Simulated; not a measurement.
This script for a ladder of methods at one geometry of H7SbSi2, SMILES [SiH3][SbH][SiH3] with the program, Python API holds a mistake.

`methods_h7sbsi2.py`
```python
"""H7SbSi2 at several levels of theory."""

from pathlib import Path

import dft as az
from ase import Atoms
import numpy as np

atoms = Atoms(["Si", "Sb", "Si", "H", "H", "H", "H", "H", "H", "H"], positions=[
    (-1.2339, 1.0013, -0.7392),
    (1.2174, 0.9118, -0.5104),
    (0.9818, -0.982, 1.119),
    (-1.75, -0.2966, -0.9467),
    (-1.6185, 1.8741, -1.9307),
    (-1.859, 1.6516, 0.4651),
    (1.3832, -0.1924, -1.8657),
    (0.1065, -1.9621, 0.602),
    (2.3345, -1.593, 1.3696),
    (0.521, -0.4638, 2.4399),
])
h7sbsi2 = az.Crystal.molecule_from_ase(atoms)

setup = (
    h7sbsi2.calculation()
    .basis(gaussian="def2-SVP")
    .charge(0.5)
)

print("functional    E (Ha)        dipole (D)   HOMO (eV)  LUMO (eV)")
for name in ["hse06", "r2scan", "pbe", "lda"]:
    data = setup.functional(name).forces().orbitals().run(runs_dir="runs").report
    lines = Path(data["orbitals_path"]).read_text().splitlines()
    field_of = lambda key: [line.split("=")[1].strip() for line in lines if line.startswith(key)]
    orbitals = [(27.211386 * float(e), s, float(n)) for e, s, n in zip(field_of("Ene="), field_of("Spin="), field_of("Occup="))]
    homo = max(e for e, _, n in orbitals if n > 0.5)
    lumo = min(e for e, _, n in orbitals if n < 0.5)
    dipole = 4.803205 * np.linalg.norm(data["charge_distribution"]["dipole_moment_e_ang"])
    print(f"{name:10s} {data['free_energy_ev'] / 27.211386246:14.6f} {dipole:9.3f} {homo:11.3f} {lumo:10.3f}")
```

```console
$ python methods_h7sbsi2.py
functional    E (Ha)        dipole (D)   HOMO (eV)  LUMO (eV)
Traceback (most recent call last):
  File "methods_h7sbsi2.py", line 31, in <module>
    data = setup.functional(name).forces().orbitals().run(runs_dir="runs").report
           ~~~~~~~~~~~~~~~~~~~~~~~~~~~~~~~~~~~~~~~~~~~~~~^^^^^^^^^^^^^^^^^
  ...
dft.RefusalError: invalid value for `total_charge`: a molecule in open space takes a whole number
```
(Library frames cut from the traceback.)

Find the fault and give the corrected script.

The fault: a molecule's charge must be whole. Mended:

```diff
--- before
+++ after
@@ -22,7 +22,3 @@
 
-setup = (
-    h7sbsi2.calculation()
-    .basis(gaussian="def2-SVP")
-    .charge(0.5)
-)
+setup = h7sbsi2.calculation().basis(gaussian="def2-SVP")
```

After the fix:

```console
$ python methods_h7sbsi2.py
functional    E (Ha)        dipole (D)   HOMO (eV)  LUMO (eV)
hse06         -822.979969     0.279      -6.741     -0.710
r2scan        -823.277279     0.292      -6.408     -0.963
pbe           -822.913686     0.195      -6.141     -1.105
lda           -820.474690     0.291      -6.249     -1.217
```

Total energies depend on the basis set; only differences at equal settings carry meaning. The geometry is a force-field or estimated start, not a minimum of this method, and the basis set is short of its limit. A lower total doesn't mark the better method: functionals have no common bound, and MP2 and coupled cluster aren't variational. def2 sets replace the cores of elements past krypton by effective core potentials. Levels such as HOMO and LUMO are orbital energies: with these approximate functionals they aren't the ionisation energy and electron affinity, and their gap isn't the fundamental gap. hse06 follows the composition of plane-wave codes, whose totals differ by tens of mHa, up to about 0.1 Ha, from the form usual in Gaussian-basis programs (wpbeh). Finished in 16 s on 1 thread of Arm Neoverse V2, on a shared host, peak memory 0.28 GiB.

(Lines on the test bed's own set-up are left out of the output.)
